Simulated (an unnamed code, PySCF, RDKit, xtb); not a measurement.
# Isomers of C3H3F2GaO2, a sample narrowed down, part 2 of 2

Which of a sample of isomers of C3H3F2GaO2 is the most stable in the gas at 298.15 K, and what are its properties? The sample is small against all isomers, and the most stable one of this formula need not be in it.

xtb, the unnamed code and PySCF; isolated molecules.

## Step 12: c167a at CCSD(T)/def2-SVP

input.yaml reads:

```yaml
basis:
  gaussian:
    orbitals: def2-SVP
crystal:
  periodic: [false, false, false]
  atoms:
    - {symbol: C, position_ang: [0.345963, -0.476468, -0.637484]}
    - {symbol: C, position_ang: [0.803660, 0.529239, 0.226209]}
    - {symbol: C, position_ang: [1.280740, 1.738302, -0.263959]}
    - {symbol: F, position_ang: [-0.033952, -1.599470, -0.073499]}
    - {symbol: F, position_ang: [-1.050684, 1.825250, -3.088278]}
    - {symbol: Ga, position_ang: [0.568524, 1.159621, -2.957987]}
    - {symbol: O, position_ang: [1.342874, 2.106331, -1.478746]}
    - {symbol: O, position_ang: [0.267598, -0.448923, -1.878149]}
    - {symbol: H, position_ang: [0.807362, 0.337035, 1.297322]}
    - {symbol: H, position_ang: [1.663570, 2.469186, 0.468279]}
    - {symbol: H, position_ang: [1.505703, 0.916171, -4.158268]}
total_charge: 0
correlation:
  method: ccsd_t
  frozen_orbitals: {Ga: 9, O: 1, F: 1, H: 0, C: 1}
```

Command:

```console
$ dft run input.yaml --threads 2 --pin off --max-ram 6090MiB --events-out events.jsonl --progress --plain --runs-dir runs
```

Standard output, shortened:

```text
Warning: RAYON_NUM_THREADS=2 ignored (pool sized by the plan → 2); use --threads N
Functional definition: HF
  name "HF"
[...]
1427 factors; integrals over basis functions are off by at most 1.6e-3 eV
[...]
mean field -64945.44145044 eV, -2386.7009517023 hartree, gradient 1.0e-6 eV, S^2 0.000000; 0 other end points of the search recorded, 0 dependent functions left out
16 core orbitals not correlated: weight in the atoms' cores, before any rotation towards them, 1.000 or more for the frozen orbitals, at most 0.000 for the correlated occupied ones
reference -64945.44145044 eV, -2386.7009517023 hartree; 27, 27 occupied and 102, 102 virtual orbitals, 1427 factors
second order -35.80023286 eV of doubles, -0.00000000 eV of singles
cycle   1  -34.98705044 eV  change    8.1e-1 eV  update   1.7e-1
[...]
cycle  11  -36.21785772 eV  change    6.1e-5 eV  update   2.5e-5
perturbative correction -1.11672636 eV, -0.0410389367 hartree
Total energy: -64982.77603452 eV, -2388.0729723609 hartree
```

It took 1.9 min on 2 threads of Arm Neoverse V1, shared host; peak memory 1.3 GiB.

## Step 13: Putting it together

Energies in kcal/mol from c359b; G adds the thermal terms to the CCSD(T)/def2-SVP + MP2/def2-TZVPP - MP2/def2-SVP energy. The columns left of the relaxed level are at the tight-binding geometries.

```tsv
label	SMILES	spin	GFN2-xTB	HF/STO-3G	r2SCAN-D4/def2-SVP	PBE0-D4/def2-SVP	HF/def2-SVP	MP2/def2-SVP	CCSD(T)/def2-SVP + MP2/def2-TZVPP - MP2/def2-SVP	G	share at equilibrium	T1
c359b	[F][Ga-]1([F])[O]C=CC=[O+]1	singlet	0.0	0.0	0.0	0.0	0.0	0.0	0.0	0.0	100.0 %	0.018
c167a	FC1=CC=[O+][GaH-]([F])[O]1	singlet	13.0	-5.1	19.3	18.2	23.6	25.4	25.1	23.5	< 0.1 %	0.017
c523b	[O][C][CH][CH][O][GaH]([F])[F] ‡	singlet	16.9	69.3	39.9	38.7	42.2	36.0	39.0	34.8	< 0.1 %	0.017
```

‡ marks the bonded skeleton alone, with all bonds drawn single: no Lewis structure was assigned that passes a check against the bond lengths.

Lowest found: c359b, `[F][Ga-]1([F])[O]C=CC=[O+]1`, a singlet. Bond lengths: C1–C2 1.396 Å, C2–C3 1.396 Å, F4–Ga6 1.742 Å, F5–Ga6 1.742 Å, C1–O7 1.269 Å, Ga6–O7 1.905 Å, C3–O8 1.269 Å, Ga6–O8 1.905 Å, C1–H9 1.103 Å, C2–H10 1.090 Å, C3–H11 1.103 Å. Some angles: C1–C2–C3 123.0°, C2–C1–O7 126.8°, C2–C3–O8 126.8°, F4–Ga6–F5 120.0°, F4–Ga6–O7 109.6°, F4–Ga6–O8 109.6°, F5–Ga6–O7 109.6°, F5–Ga6–O8 109.6°, O7–Ga6–O8 95.7°, C1–O7–Ga6 123.8°.

```xyz
11

C     1.2130    0.8351   -1.2329
C     0.8607    0.7875    0.1173
C    -0.4632    0.7318    0.5572
F    -2.1622    2.2661   -2.6277
F    -2.0575   -0.7491   -2.7039
Ga   -1.4741    0.7655   -2.0701
O     0.4227    0.8348   -2.2260
O    -1.5056    0.7160   -0.1665
H     2.2849    0.8781   -1.4908
H     1.6559    0.7945    0.8623
H    -0.6504    0.6972    1.6441
```

## Step 14: Density, orbitals and dipole (PBE0/def2-SVPD)

input.yaml reads:

```yaml
crystal:
  periodic: [false, false, false]
  atoms:
    - {symbol: C, position_ang: [1.212959, 0.835134, -1.232876]}
    - {symbol: C, position_ang: [0.860673, 0.787508, 0.117256]}
    - {symbol: C, position_ang: [-0.463184, 0.731805, 0.557215]}
    - {symbol: F, position_ang: [-2.162177, 2.266090, -2.627735]}
    - {symbol: F, position_ang: [-2.057529, -0.749146, -2.703945]}
    - {symbol: Ga, position_ang: [-1.474111, 0.765498, -2.070138]}
    - {symbol: O, position_ang: [0.422746, 0.834849, -2.226035]}
    - {symbol: O, position_ang: [-1.505648, 0.715959, -0.166538]}
    - {symbol: H, position_ang: [2.284948, 0.878130, -1.490840]}
    - {symbol: H, position_ang: [1.655917, 0.794464, 0.862326]}
    - {symbol: H, position_ang: [-0.650368, 0.697195, 1.644092]}
basis:
  gaussian: {orbitals: def2-SVPD}
hamiltonian: {xc: {name: PBE0}}
output: {forces: true, orbitals: {seedname: orbitals}}
```

Command:

```console
$ dft run input.yaml --threads 2 --pin off --max-ram 6090MiB --events-out events.jsonl --progress --plain --runs-dir runs
```

Standard output, shortened:

```text
Warning: RAYON_NUM_THREADS=2 ignored (pool sized by the plan → 2); use --threads N
[... 2 set-up lines as earlier in the session ...]
[...]
1889 factors; their error is unknown
[...]
mean field -65033.68338376 eV, -2389.9437829392 hartree, gradient 5.0e-5 eV, S^2 0.000000; 0 other end points of the search recorded, 0 dependent functions left out
[...]
reference -65033.68342737 eV, -2389.9437845420 hartree; 43, 43 occupied and 171, 171 virtual orbitals, 1889 factors
[...]
Atom 6 at     0.422746     0.834849    -2.226035 Å, force    -0.071225    -0.001213    -0.047749 eV/Å
Atom 7 at    -1.505648     0.715959    -0.166538 Å, force    -0.052243    -0.000098    -0.067760 eV/Å
Atom 8 at     2.284948     0.878130    -1.490840 Å, force    -0.063077    -0.002629     0.021224 eV/Å
Atom 9 at     1.655917     0.794464     0.862326 Å, force    -0.025899    -0.000065    -0.024472 eV/Å
Atom 10 at    -0.650368     0.697195     1.644092 Å, force     0.016736     0.002255    -0.064139 eV/Å
Dipole moment:     0.948553     0.009433     0.888741 e Å
```

Wall time 15 s (2 threads of Arm Neoverse V1, shared host); peak memory 0.85 GiB.

## Step 15: Electronic excitations (TD-CAM-B3LYP/def2-SVPD)

An in-house driver calls PySCF's response routines at TD-CAM-B3LYP/def2-SVPD; it has no typed input.

Standard output:

```text
coarse grid: 51336 points
cycle   1  E = -2390.3856238137  dE =  6.813e-01  |g| = 1.220e+00  |ddm| = 5.417e+00
cycle   2  E = -2390.1248967001  dE =  2.607e-01  |g| = 1.807e+00  |ddm| = 3.232e+00
cycle   3  E = -2390.6460869473  dE = -5.212e-01  |g| = 1.066e-01  |ddm| = 2.034e+00
cycle   4  E = -2390.6478279333  dE = -1.741e-03  |g| = 6.433e-02  |ddm| = 2.387e-01
cycle   5  E = -2390.6485879175  dE = -7.600e-04  |g| = 1.631e-02  |ddm| = 1.068e-01
cycle   6  E = -2390.6486300357  dE = -4.212e-05  |g| = 5.432e-03  |ddm| = 1.899e-02
cycle   7  E = -2390.6486354656  dE = -5.430e-06  |g| = 6.687e-04  |ddm| = 9.744e-03
final grid: 108656 points
cycle   8  E = -2390.6486076992  dE = -2.070e-07  |g| = 4.898e-04  |ddm| = 5.633e-03
cycle   9  E = -2390.6486077110  dE = -1.177e-08  |g| = 4.674e-04  |ddm| = 1.478e-03
cycle  10  E = -2390.6486077347  dE = -2.365e-08  |g| = 4.661e-05  |ddm| = 5.545e-04
cycle  11  E = -2390.6486077352  dE = -5.548e-10  |g| = 2.604e-05  |ddm| = 1.012e-04
converged SCF energy = -2390.6486077352

Static polarisability (au): isotropic 63.816, principal 46.788 72.314 72.347

Singlet excitations
state   eV       nm        f      main configurations
  1   4.6683    265.6   0.00132   H-1->L 0.97
  2   4.8580    255.2   0.19662   H->L 0.96
  3   6.1712    200.9   0.00000   H-2->L 0.69, H-6->L 0.24
  4   6.9205    179.2   0.00069   H->L+1 0.89
  5   7.5239    164.8   0.02689   H->L+2 0.93
  6   7.8743    157.5   0.00078   H-3->L 1.00
  7   7.9831    155.3   0.00740   H-4->L 0.97
  8   7.9835    155.3   0.00016   H-6->L 0.56, H-2->L 0.20, H-9->L 0.17

Triplet excitations (Tamm-Dancoff, eV): 2.9967 4.3105 5.8171
```

The roots found:

```tsv
excited state	energy (eV)	strength
1	4.668	0.0013
2	4.858	0.1966
3	6.171	0.0000
4	6.920	0.0007
5	7.524	0.0269
6	7.874	0.0008
7	7.983	0.0074
8	7.984	0.0002
```

## Step 16: NMR shieldings (GIAO PBE0/pcSseg-1)

An in-house driver calls PySCF's response routines at GIAO PBE0/pcSseg-1; it has no typed input.

Standard output:

```text
coarse grid: 51336 points
cycle   1  E = -2389.9745144007  dE =  6.338e-01  |g| = 1.504e+00  |ddm| = 3.459e+00
cycle   2  E = -2389.4157508398  dE =  5.588e-01  |g| = 2.414e+00  |ddm| = 2.181e+00
cycle   3  E = -2390.2591490748  dE = -8.434e-01  |g| = 2.492e-01  |ddm| = 1.561e+00
cycle   4  E = -2390.2687562483  dE = -9.607e-03  |g| = 1.133e-01  |ddm| = 2.428e-01
cycle   5  E = -2390.2707588258  dE = -2.003e-03  |g| = 4.020e-02  |ddm| = 9.345e-02
cycle   6  E = -2390.2710041578  dE = -2.453e-04  |g| = 3.908e-03  |ddm| = 2.269e-02
cycle   7  E = -2390.2710064251  dE = -2.267e-06  |g| = 1.126e-03  |ddm| = 2.843e-03
final grid: 108656 points
cycle   8  E = -2390.2710320228  dE =  1.501e-08  |g| = 1.391e-03  |ddm| = 1.833e-03
cycle   9  E = -2390.2710317921  dE =  2.307e-07  |g| = 1.876e-03  |ddm| = 1.919e-03
cycle  10  E = -2390.2710323863  dE = -5.942e-07  |g| = 2.002e-04  |ddm| = 1.062e-03
cycle  11  E = -2390.2710323928  dE = -6.482e-09  |g| = 3.277e-05  |ddm| = 1.337e-04
cycle  12  E = -2390.2710323930  dE = -1.946e-10  |g| = 1.041e-05  |ddm| = 3.006e-05
converged SCF energy = -2390.2710323930

GIAO shielding tensors (ppm)
atom      isotropic    diamagn.    paramagn.     s11        s22        s33       span
  0 C       -8.096     247.049    -255.145   -106.461    -21.155    103.326    209.787
  1 C       76.682     261.291    -184.609    -37.053    118.081    149.018    186.071
  2 C       -8.098     248.120    -256.218   -106.466    -21.155    103.327    209.793
  3 F      387.247     475.068     -87.822    351.581    373.047    437.111     85.530
  4 F      387.164     476.507     -89.343    351.443    373.015    437.033     85.590
  5 Ga    1660.069    2640.114    -980.045   1503.176   1639.718   1837.314    334.138
  6 O       19.609     401.348    -381.739   -166.192   -120.840    345.861    512.053
  7 O       19.601     401.559    -381.958   -166.213   -120.839    345.854    512.067
  8 H       23.010      27.493      -4.483     19.592     24.332     25.104      5.512
  9 H       25.601      32.080      -6.478     25.047     25.073     26.684      1.636
 10 H       23.010      29.177      -6.167     19.593     24.333     25.104      5.511
```

Isotropic shieldings, averaged over atoms that the bond graph makes equivalent (absolute, not shifts):

```tsv
atoms	shielding (ppm)
C1, C3	-8.1
C2	76.7
F4, F5	387.2
Ga6	1660.1
O7, O8	19.6
H9, H11	23.01
H10	25.60
```

## Step 17: The cation at the same geometry (PBE0/def2-SVPD)

Changes to input.yaml since step 14:

```diff
@@ -1 +1,4 @@
+basis:
+  gaussian:
+    orbitals: def2-SVPD
 crystal:
@@ -14,5 +17,7 @@
     - {symbol: H, position_ang: [-0.650368, 0.697195, 1.644092]}
-basis:
-  gaussian: {orbitals: def2-SVPD}
-hamiltonian: {xc: {name: PBE0}}
-output: {forces: true, orbitals: {seedname: orbitals}}
+magnetization:
+  spin_polarized: true
+  initial_magnetization: 1
+total_charge: 1
+hamiltonian:
+  xc: {name: PBE0}
```

Command:

```console
$ dft run input.yaml --threads 2 --pin off --max-ram 6090MiB --events-out events.jsonl --progress --plain --runs-dir runs
```

Standard output, shortened:

```text
Warning: RAYON_NUM_THREADS=2 ignored (pool sized by the plan → 2); use --threads N
[... 2 set-up lines as earlier in the session ...]
[...]
1889 factors; their error is unknown
[...]
mean field -65023.22943137 eV, -2389.5596072750 hartree, gradient 2.9e-5 eV, S^2 0.773650; 2 other end points of the search recorded, 0 dependent functions left out
reference -65023.22947839 eV, -2389.5596090030 hartree; 43, 42 occupied and 171, 172 virtual orbitals, 1889 factors
Total energy: -65023.22947839 eV, -2389.5596090030 hartree
```

Run time: 30 s. Hardware: 2 threads of Arm Neoverse V1, shared host; peak memory 1.1 GiB.

Difference from the parent: 10.45 eV.

## Step 18: The anion at the same geometry (PBE0/def2-SVPD)

Changes to input.yaml since step 17:

```diff
@@ -1,4 +1 @@
-basis:
-  gaussian:
-    orbitals: def2-SVPD
 crystal:
@@ -17,2 +14,6 @@
     - {symbol: H, position_ang: [-0.650368, 0.697195, 1.644092]}
+basis:
+  gaussian:
+    orbitals: def2-SVPD
+total_charge: -1
 magnetization:
@@ -20,4 +21,5 @@
   initial_magnetization: 1
-total_charge: 1
 hamiltonian:
   xc: {name: PBE0}
+scf:
+  lower_state_search: "off"
```

Command:

```console
$ dft run input.yaml --threads 2 --pin off --max-ram 6090MiB --events-out events.jsonl --progress --plain --runs-dir runs
```

Standard output, shortened:

```text
Warning: RAYON_NUM_THREADS=2 ignored (pool sized by the plan → 2); use --threads N
[... 2 set-up lines as earlier in the session ...]
[...]
1889 factors; their error is unknown
[...]
mean field -65034.72933015 eV, -2389.9822207603 hartree, gradient 3.0e-6 eV, S^2 0.775842; 0 other end points of the search recorded, 0 dependent functions left out
reference -65034.72937424 eV, -2389.9822223805 hartree; 44, 43 occupied and 170, 171 virtual orbitals, 1889 factors
Total energy: -65034.72937424 eV, -2389.9822223805 hartree
Checks for a lower state left out: stability, starts, cluster_reference, orbital_swaps, neighbouring_geometries, increment
```

It took 17 s on 2 threads of Arm Neoverse V1, shared host; peak memory 0.92 GiB.

Parent less the species with the added electron: 1.05 eV.

## Step 19: The triplet at the same geometry (PBE0/def2-SVPD)

Changes to input.yaml since step 18:

```diff
@@ -1 +1,3 @@
+basis:
+  gaussian: {orbitals: def2-SVPD}
 crystal:
@@ -14,12 +16,3 @@
     - {symbol: H, position_ang: [-0.650368, 0.697195, 1.644092]}
-basis:
-  gaussian:
-    orbitals: def2-SVPD
-total_charge: -1
-magnetization:
-  spin_polarized: true
-  initial_magnetization: 1
-hamiltonian:
-  xc: {name: PBE0}
-scf:
-  lower_state_search: "off"
+magnetization: {spin_polarized: true, initial_magnetization: 2}
+hamiltonian: {xc: pbe0}
```

Command:

```console
$ dft run input.yaml --threads 2 --pin off --max-ram 6090MiB --events-out events.jsonl --progress --plain --runs-dir runs
```

Standard output, shortened:

```text
Warning: RAYON_NUM_THREADS=2 ignored (pool sized by the plan → 2); use --threads N
[... 2 set-up lines as earlier in the session ...]
[...]
1889 factors; their error is unknown
[...]
mean field -65030.67105328 eV, -2389.8330818362 hartree, gradient 2.4e-5 eV, S^2 2.006971; 2 other end points of the search recorded, 0 dependent functions left out
reference -65030.67109740 eV, -2389.8330834574 hartree; 44, 42 occupied and 170, 172 virtual orbitals, 1889 factors
Total energy: -65030.67109740 eV, -2389.8330834574 hartree
```

It took 28 s on 2 threads of Arm Neoverse V1, shared host; peak memory 1.1 GiB.

It lies 3.01 eV above the singlet.

## Step 20: Outcome

This closing draws on all 2 parts.

```
                                           quantity                                                                               value
                             lowest structure found                                                [F][Ga-]1([F])[O]C=CC=[O+]1, singlet
                                      next finalist                      FC1=CC=[O+][GaH-]([F])[O]1, singlet, 23.5 kcal/mol higher in G
          share at equilibrium, among the finalists                                                                             100.0 %
                                             funnel  60 starts, 46 minima at GFN2-xTB, 9 screening runs, 1 rescued, 3 relaxed, 3 ranked
                     dipole moment (PBE0/def2-SVPD)                                                                              6.24 D
                       HOMO energy (PBE0/def2-SVPD)                                                                            -8.41 eV
                       LUMO energy (PBE0/def2-SVPD)                                                                            -3.00 eV
                     HOMO–LUMO gap (PBE0/def2-SVPD)                                                                             5.41 eV
         lowest excitation (TD-CAM-B3LYP/def2-SVPD)                                                                 4.67 eV (f = 0.001)
lowest triplet excitation, same level, Tamm-Dancoff                                                                             3.00 eV
                         vertical ionisation energy                                                                            10.45 eV
                         vertical electron affinity                                                                             1.05 eV
                      vertical triplet less singlet                                                                            +3.01 eV
```

What this shows: The search ends on `[F][Ga-]1([F])[O]C=CC=[O+]1`. Among the finalists first place is clear (23.5 kcal/mol); structures outside the list aren't covered. GFN2-xTB, r2SCAN-D4/def2-SVP, PBE0-D4/def2-SVP, HF/def2-SVP and MP2/def2-SVP already put its bonding pattern lowest among the structures in one piece; HF/STO-3G favours the singlet FC1=CC=[O+][GaH-]([F])[O]1. The search is not exhaustive (a finite list of starts, one conformer a finalist), so a lower isomer can't be ruled out.
